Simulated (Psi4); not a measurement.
# GaHCl (SMILES [Cl][GaH]): a chain of runs

We compute a structure relaxation (UB3LYP/def2-SVP), then the harmonic vibrations, then the vertical excitations (TD-B3LYP/def2-SVP) of GaHCl. 

Program for the calculation: Psi4 1.11.

## Step 1: The structure to begin with

GaHCl: 3 atoms, total charge 0, spin state doublet. SMILES: `[Cl][GaH]`. All atoms were displaced at random from a relaxed shape. The run starts from this shape.

Bond lengths: Cl1–Ga2 2.238 Å, Ga2–H3 1.623 Å. Angles: Cl1–Ga2–H3 116.6°.

## Step 2: A geometry optimisation at UB3LYP/def2-SVP (density fitting) (run 1)

Contents of job.py:

```python
import psi4

psi4.set_memory('1600 MB')
psi4.set_num_threads(1)
psi4.set_output_file('clgah.out', False)

m = psi4.geometry("""
0 2
Cl     2.89671204    -0.52836553     1.55513311
Ga    -0.72298843    -1.08606529    -0.56125811
H     -2.41034000     1.42145577    -1.08351416
units au
symmetry c1
""")

psi4.set_options({
    'reference': 'uks',
    'geom_maxiter': 60,
})

E, wfn = psi4.optimize('b3lyp/def2-SVP', molecule=m, return_wfn=True)
print(f'total energy {E:.8f} hartree = {E * 27.211386:.5f} eV')
print(m.to_string(dtype='xyz', units='Angstrom'))
```

The run is started by

```console
$ python job.py
```

clgah.out:

```text
Psi4 1.11 release

gradient() will perform analytic gradient computation.

   => Loading Basis Set <=

    Name: DEF2-SVP
    Role: ORBITAL
    Keyword: BASIS

         ---------------------------------------------------------
                                   SCF
                              UKS Reference
                        1 Threads,   1525 MiB Core
         ---------------------------------------------------------

  ==> Geometry <==

    Molecular point group: c1
    Full point group: Cs

    Geometry (in Bohr), charge = 0, multiplicity = 2:

       Center              X                  Y                   Z               Mass
    ------------   -----------------  -----------------  -----------------  -----------------
         CL           2.811351789919     0.351411015266     0.000000000000    34.968852682000
         GA          -1.380863831957    -0.212238246786    -0.000000000000    68.925573500000
         H           -3.108590217241     2.322032872586    -0.000000000000     1.007825032230

  Running in c1 symmetry.

  Rotational constants: A =      8.17611  B =      0.14230  C =      0.13987 [cm^-1]
  Rotational constants: A = 245113.71350  B =   4266.09722  C =   4193.11783 [MHz]
  Nuclear repulsion =  137.419800258768419

  Charge       = 0
  Multiplicity = 2
  Electrons    = 49
  Nalpha       = 25
  Nbeta        = 24

  ==> Algorithm <==

  SCF Algorithm Type is DF.
  DIIS enabled.
  MOM disabled.
  Fractional occupation disabled.
  Guess Type is SAD.
  Energy threshold   = 1.00e-08
  Density threshold  = 1.00e-08
  Integral threshold = 1.00e-12

  ==> Primary Basis <==

  Basis Set: DEF2-SVP
    Blend: DEF2-SVP
    Number of shells: 23
    Number of basis functions: 55
    Number of Cartesian functions: 59
    Spherical Harmonics?: true
    Max angular momentum: 2

  ==> DFT Potential <==

   => LibXC <=

    Version 7.1.2

   => Composite Functional: B3LYP <=

    B3LYP Hyb-GGA Exchange-Correlation Functional

    Deriv               =              1
    GGA                 =           TRUE
    Meta                =          FALSE

    Exchange Hybrid     =           TRUE
    MP2 Hybrid          =          FALSE

   => Exchange Functionals <=

    0.0800   Slater exchange
    0.7200         Becke 88

   => Exact (HF) Exchange <=

    0.2000               HF

   => Correlation Functionals <=

    0.1900   Vosko, Wilk & Nusair (VWN5_RPA)
    0.8100   Lee, Yang & Parr

   => LibXC Density Thresholds  <==

    XC_HYB_GGA_XC_B3LYP:  1.00E-15

   => Molecular Quadrature <=

    Radial Scheme          =       TREUTLER
    Pruning Scheme         =           NONE
    Nuclear Scheme         =       TREUTLER

    Blocking Scheme        =         OCTREE
    BS radius alpha        =              1
    Pruning alpha          =              1
    Radial Points          =             75
    Spherical Points       =            302
    Total Points           =          64634
    Total Blocks           =            558
    Max Points             =            255
    Max Functions          =             54
    Weights Tolerance      =       1.00E-15

   => Loading Basis Set <=

    Name: (DEF2-SVP AUX)
    Role: JKFIT
    Keyword: DF_BASIS_SCF

  ==> Integral Setup <==

  DFHelper Memory: AOs need 0.011 GiB; user supplied 1.038 GiB.
  SCF_SUBTYPE=INCORE selected. In-core MEM_DF algorithm will be used.
  Using in-core AOs.

  ==> MemDFJK: Density-Fitted J/K Matrices <==

    J tasked:                   Yes
    K tasked:                   Yes
    wK tasked:                   No
    Memory [MiB]:              1063
    Algorithm:                 Core
    Schwarz Cutoff:           1E-12
    Mask sparsity (%):       2.1818
    Fitting Condition:        1E-10

   => Auxiliary Basis Set <=

  Basis Set: (DEF2-SVP AUX)
    Blend: DEF2-UNIVERSAL-JKFIT
    Number of shells: 104
    Number of basis functions: 412
    Number of Cartesian functions: 546
    Spherical Harmonics?: true
    Max angular momentum: 5

  Cached 100.0% of DFT collocation blocks in 0.079 [GiB].

  Minimum eigenvalue in the overlap matrix is 3.2978205224E-02.
  Reciprocal condition number of the overlap matrix is 1.0155434390E-02.
    Using symmetric orthogonalization.

  ==> Pre-Iterations <==

  SCF Guess: Superposition of Atomic Densities via on-the-fly atomic UHF (no occupation information).

   -------------------------
    Irrep   Nso     Nmo
   -------------------------
     A         55      55
   -------------------------
    Total      55      55
   -------------------------

  ==> Iterations <==

                           Total Energy        Delta E     RMS |[F,P]|

   @DF-UKS iter SAD: -2381.72685492087476   -2.38173e+03   0.00000e+00
[... 2 lines left out ...]
   @DF-UKS iter   3: -2383.81641313492173   -3.77274e+01   5.07676e-02 ADIIS/DIIS
[... 2 lines left out ...]
   @DF-UKS iter   6: -2385.33613271015383   -3.06335e-03   3.96653e-04 ADIIS/DIIS
[... 2 lines left out ...]
   @DF-UKS iter   9: -2385.33641781733331   -2.13638e-06   3.46095e-06 DIIS
[... 2 lines left out ...]
   @DF-UKS iter  12: -2385.33641788239947   -8.20364e-10   9.06988e-08 DIIS
[... 2 lines left out ...]
  Energy and wave function converged.
[... 10 lines left out ...]
   @S^2 Observed:                7.543350447E-01
[... 40 lines left out ...]
    Final Occupation by Irrep:
[... 11 lines left out ...]
    One-Electron Energy =               -3593.3020837320391365
[... 2 lines left out ...]
    Empirical Dispersion Energy =           0.0000000000000000
[... 25 lines left out ...]
 Dipole X            :         -2.6512760            1.8776114           -0.7736646
[... 73 lines left out ...]
    Weights Tolerance      =       1.00E-15
[... 46 lines left out ...]
	   Step    Total Energy     Delta E     Max Force     RMS Force      Max Disp      RMS Disp   ~
[... 133 lines left out ...]
                           Total Energy        Delta E     RMS |[F,P]|
[... 3 lines left out ...]
   @DF-UKS iter   2: -2385.33673711706024    1.95644e-05   2.09134e-04 ADIIS/DIIS
[... 2 lines left out ...]
   @DF-UKS iter   5: -2385.33682351138577   -8.45348e-08   2.40995e-06 DIIS
[... 2 lines left out ...]
   @DF-UKS iter   8: -2385.33682352332107   -4.77485e-11   3.74407e-08 DIIS
[... 2 lines left out ...]
  Energy and wave function converged.
[... 10 lines left out ...]
   @S^2 Observed:                7.542508366E-01
[... 3 lines left out ...]
    Final Occupation by Irrep:
[... 11 lines left out ...]
    One-Electron Energy =               -3596.7970305241760798
[... 2 lines left out ...]
    Empirical Dispersion Energy =           0.0000000000000000
[... 25 lines left out ...]
 Dipole X            :         -2.5635392            1.8474620           -0.7160772
[... 42 lines left out ...]
    Weights Tolerance      =       1.00E-15
[... 46 lines left out ...]
	   Step    Total Energy     Delta E     Max Force     RMS Force      Max Disp      RMS Disp
[... 85 lines left out ...]
                           Total Energy        Delta E     RMS |[F,P]|
[... 3 lines left out ...]
   @DF-UKS iter   2: -2385.33684748451333    3.49599e-06   9.22554e-05 DIIS
[... 2 lines left out ...]
   @DF-UKS iter   5: -2385.33686417073432   -1.68502e-08   1.09934e-06 DIIS
[... 2 lines left out ...]
   @DF-UKS iter   8: -2385.33686417327226   -1.22782e-11   1.89410e-08 DIIS
[... 10 lines left out ...]
   @Spin Contamination Metric:   4.203526992E-03
[... 2 lines left out ...]
   @S   Expected:                5.000000000E-01
[... 9 lines left out ...]
  @DF-UKS Final Energy: -2385.33686417327544
[... 5 lines left out ...]
    Two-Electron Energy =                1156.5634280589181344
[... 2 lines left out ...]
    VV10 Nonlocal Energy =                  0.0000000000000000
[... 25 lines left out ...]
 Dipole Y            :         -1.9266538            1.7534742           -0.1731796
[... 81 lines left out ...]
	                                 ==> Convergence Check <==
[... 8 lines left out ...]
	  Convergence Criteria     1.00e-06 *    3.00e-04 *             o    1.20e-03 *             o
[... 69 lines left out ...]
   @DF-UKS iter   1: -2385.33686440160591   -4.08121e-04   8.25016e-06 DIIS
[... 2 lines left out ...]
   @DF-UKS iter   4: -2385.33686456803480   -2.49793e-09   4.13395e-07 DIIS
[... 2 lines left out ...]
   @DF-UKS iter   7: -2385.33686456823671   -1.81899e-12   4.76224e-09 DIIS
[... 10 lines left out ...]
   @S^2 Expected:                7.500000000E-01
[... 2 lines left out ...]
   @S   Observed:                5.000000000E-01
[... 13 lines left out ...]
    Alpha Virtual:

      26A     -0.078025    27A      0.011719    28A      0.065717
      29A      0.092191    30A      0.228659    31A      0.248968
      32A      0.251606    33A      0.326763    34A      0.331605
[... 6 lines of this table left out ...]
      53A      2.025624    54A      2.095523    55A      2.313844

    Beta Occupied:

       1A   -372.551851     2A   -101.482123     3A    -45.936265
       4A    -40.702036     5A    -40.699811     6A    -40.698878
       7A     -9.436248     8A     -7.201113     9A     -7.197692
[... 4 lines of this table left out ...]
      22A     -0.333005    23A     -0.315416    24A     -0.308175

    Beta Virtual:

      25A     -0.129937    26A     -0.065712    27A      0.020504
      28A      0.084901    29A      0.097344    30A      0.241921
      31A      0.257851    32A      0.261979    33A      0.341107
[... 6 lines of this table left out ...]
      52A      2.026757    53A      2.031308    54A      2.102732
      55A      2.332873

    Final Occupation by Irrep:
              A
    DOCC [    24 ]
    SOCC [     1 ]
    NA   [    25 ]
    NB   [    24 ]

  @DF-UKS Final Energy: -2385.33686456823671

   => Energetics <=

    Nuclear Repulsion Energy =            139.9032425816981799
    One-Electron Energy =               -3598.2563420173883060
    Two-Electron Energy =                1156.4805595159120912
    DFT Exchange-Correlation Energy =     -83.4643246484582590
    Empirical Dispersion Energy =           0.0000000000000000
    VV10 Nonlocal Energy =                  0.0000000000000000
    Total Energy =                      -2385.3368645682367060

  UHF NO Occupations:
  HONO-2 :   23  A 1.9997800
  HONO-1 :   24  A 1.9982564
  HONO-0 :   25  A 1.0000000
  LUNO+0 :   26  A 0.0017436
  LUNO+1 :   27  A 0.0002200
  LUNO+2 :   28  A 0.0000866
  LUNO+3 :   29  A 0.0000285

Computation Completed

Properties will be evaluated at   0.000000,   0.000000,   0.000000 [a0]

Properties computed using the SCF density matrix

 Multipole Moments:

 ------------------------------------------------------------------------------------
     Multipole            Electronic (a.u.)      Nuclear  (a.u.)        Total (a.u.)
 ------------------------------------------------------------------------------------

 L = 1.  Multiply by 2.5417464519 to convert [e a0] to [Debye]
 Dipole X            :         -2.5309073            1.8372664           -0.6936410
 Dipole Y            :         -1.9267766            1.7534061           -0.1733704
 Dipole Z            :         -0.0000000           -0.0000000           -0.0000000
 Magnitude           :                                                    0.7149791

 ------------------------------------------------------------------------------------

	total time  =          2 seconds =       0.03 minutes

         ------------------------------------------------------------
                                   SCF GRAD
         ------------------------------------------------------------

  ==> Geometry <==

    Molecular point group: c1
    Full point group: Cs

    Geometry (in Bohr), charge = 0, multiplicity = 2:

       Center              X                  Y                   Z               Mass
    ------------   -----------------  -----------------  -----------------  -----------------
         CL           2.752993344284     0.378403111398     0.000000000000    34.968852682000
         GA          -1.352163038993    -0.225997390196    -0.000000000000    68.925573500000
         H           -3.046566283364     2.326472350778    -0.000000000000     1.007825032230

  Nuclear repulsion =  139.903242581698180

   => Molecular Quadrature <=

    Radial Scheme          =       TREUTLER
    Pruning Scheme         =           NONE
    Nuclear Scheme         =       TREUTLER

    Blocking Scheme        =         OCTREE
    BS radius alpha        =              1
    Pruning alpha          =              1
    Radial Points          =             75
    Spherical Points       =            302
    Total Points           =          64627
    Total Blocks           =            555
    Max Points             =            253
    Max Functions          =             54
    Weights Tolerance      =       1.00E-15

  -Total Gradient:
     Atom            X                  Y                   Z
    ------   -----------------  -----------------  -----------------
       1        0.000007162166    -0.000053805551    -0.000000000000
       2       -0.000018120949     0.000001692518     0.000000000000
       3       -0.000013958613    -0.000009101003     0.000000000000

	total time  =          1 seconds =       0.02 minutes

    			-----------------------------------------

    			 OPTKING 3.0: for geometry optimizations

    			        with contributions from

    			-----------------------------------------

	                            ===> Fragment 1 <==

	 Z (Atomic Numbers)          Masses                          Geom
	      17.000000            34.968853          2.75299334  0.37840311  0.00000000
	      31.000000            68.925573         -1.35216304 -0.22599739 -0.00000000
	       1.000000             1.007825         -3.04656628  2.32647235 -0.00000000

	 - Coordinate -           - BOHR/RAD -       - ANG/DEG -
	 R(1,2)           =         4.149411           2.195774
	 R(2,3)           =         3.063675           1.621227
	 B(1,2,3)         =         2.010652         115.201894

	        --- Internal Coordinate Step in ANG or DEG, aJ/ANG or AJ/DEG ---
	-------------------------------------------------------------------------------
	           Coordinate      Previous         Force          Change          New
	           ----------      --------        ------          ------        ------
	               R(1,2)       2.19577       -0.00014       -0.00009       2.19568
	               R(2,3)       1.62123       -0.00003       -0.00002       1.62120
	             B(1,2,3)     115.20189       -0.00000       -0.02205     115.17984
	-------------------------------------------------------------------------------

	                                 ==> Convergence Check <==

	Measures of convergence in internal coordinates in au.

	Criteria marked as inactive (o), active & met (*), and active & unmet ( ).

	----------------------------------------------------------------------------------------------
	   Step    Total Energy     Delta E     Max Force     RMS Force      Max Disp      RMS Disp
	----------------------------------------------------------------------------------------------
	  Convergence Criteria     1.00e-06 *    3.00e-04 *             o    1.20e-03 *             o
	----------------------------------------------------------------------------------------------
	     4   -2385.33686457   -3.95e-07 *    5.24e-05 *    3.19e-05 o    3.85e-04 *    2.45e-04 o  ~
	----------------------------------------------------------------------------------------------

Next Geometry in Ang
	Fragment 1 (Ang)

	   Cl   1.4566194129   0.2003873946   0.0000000000
	   Ga  -0.7155979285  -0.1197606228  -0.0000000000
	    H  -1.6119074588   1.2311390119  -0.0000000000

    Final optimized geometry and variables:
    Molecular point group: c1
    Full point group: Cs

    Geometry (in Bohr), charge = 0, multiplicity = 2:

    CL           2.752993344284     0.378403111398     0.000000000000
    GA          -1.352163038993    -0.225997390196    -0.000000000000
    H           -3.046566283364     2.326472350778    -0.000000000000

[set-up sections that repeat, and orbital energies of the middle runs, are left out above]
```

On the terminal:

```text
Optimizer: Optimization complete!
total energy -2385.33686457 hartree = -64908.32216 eV
3
0 2 ClGaH
Cl                    1.456821338921     0.200242302998     0.000000000000
Ga                   -0.715533865345    -0.119592668563     0.000000000000
H                    -1.612173447952     1.231116149286     0.000000000000
```

Run time: 19 s. Hardware: 1 thread of Intel Xeon Platinum 8259CL at 2.50GHz (Skylake/Cascade Lake), shared host; peak memory 0.33 GiB.

Steps, from the record of the run:

```csv
step,energy from the first frame kept (eV),largest force (eV/Å)
0,0.0000,0.5077
1,-0.0110,0.1569
2,-0.0121,0.0188
3,-0.0122,0.0028
```

After the run. Bond lengths: Cl1–Ga2 2.196 Å, Ga2–H3 1.621 Å. Angles: Cl1–Ga2–H3 115.2°.

## Step 3: Vibrational wavenumbers at UB3LYP/def2-SVP (density fitting) (run 2)

Contents of clgah.inp:

```
memory 1600 MB

molecule {
  0 2
  Cl
  Ga 1 2.195773
  H 2 1.621227 1 115.20191
  units angstrom
  symmetry c1
}

set {
  basis                      def2-SVP
  reference                  uks
  t                          600.0
  rotational_symmetry_number 1
}

frequency("b3lyp")
```

The run is started by

```console
$ psi4 -n 1 clgah.inp clgah.out
```

clgah.out (excerpt; [...] marks lines left out):

```text
[...]
  Running in c1 symmetry.
[...]
  Nuclear repulsion =  139.903275090324172
[...]
  Multiplicity = 2
[...]
  Nalpha       = 25
  Nbeta        = 24
[...]
    Number of basis functions: 55
[...]
   @DF-UKS iter   1: -2383.40038512751516   -1.63387e+00   4.61143e-02 DIIS/ADIIS
[...]
   @DF-UKS iter  15: -2385.33686456950409   -9.09495e-13   3.40900e-09 DIIS
[...]
   @S^2 Observed:                7.542070007E-01
[...]
    Orbital Energies [Eh]
    ---------------------
    Alpha Occupied:
       1A   -372.552959     2A   -101.483094     3A    -45.936978
       4A    -40.702374     5A    -40.700712     6A    -40.699817
       7A     -9.437176     8A     -7.203370     9A     -7.198199
      10A     -7.197681    11A     -5.527074    12A     -3.815455
      13A     -3.810358    14A     -3.807229    15A     -0.871480
      16A     -0.864833    17A     -0.863817    18A     -0.862157
      19A     -0.859764    20A     -0.786193    21A     -0.453589
      22A     -0.354672    23A     -0.317225    24A     -0.314982
      25A     -0.222827
    Alpha Virtual:
[...]
  @DF-UKS Final Energy: -2385.33686456950409
   => Energetics <=
    Nuclear Repulsion Energy =            139.9032605972413421
    One-Electron Energy =               -3598.2563777226423554
    Two-Electron Energy =                1156.4805770136072169
    DFT Exchange-Correlation Energy =     -83.4643244577106174
    Empirical Dispersion Energy =           0.0000000000000000
    VV10 Nonlocal Energy =                  0.0000000000000000
    Total Energy =                      -2385.3368645695040868
[...]
  -Total Gradient:
     Atom            X                  Y                   Z
    ------   -----------------  -----------------  -----------------
       1       -0.000054273387    -0.000000857121     0.000000098683
       2        0.000003876057    -0.000017381530    -0.000000006744
       3       -0.000006534433    -0.000015329171     0.000000012147
[...]
  ==> Harmonic Vibrational Analysis <==
[...]
  Freq [cm^-1]                 388.2032            518.2742           1669.7311
[...]
  IR activ [km/mol]            49.0791             38.2411             132.9513
[...]
  Total E_0, Enthalpy at 0 [K]                                                        -2385.33099554 [Eh]
[...]
  Total H, Enthalpy at  600.00 [K]                                                    -2385.32114499 [Eh]
[...]
  Total G, Gibbs energy at  600.00 [K]                                                -2385.39058773 [Eh]
[...]
```

Standard output:

```text
Warning: used thermodynamics relations inappropriate for low-frequency modes: ['388.2032' '518.2742']
```

Wall time 76 s (1 thread of Intel Xeon Platinum 8259CL at 2.50GHz (Skylake/Cascade Lake), shared host); peak memory 0.36 GiB.

(Part 1 of 2 ends here.)
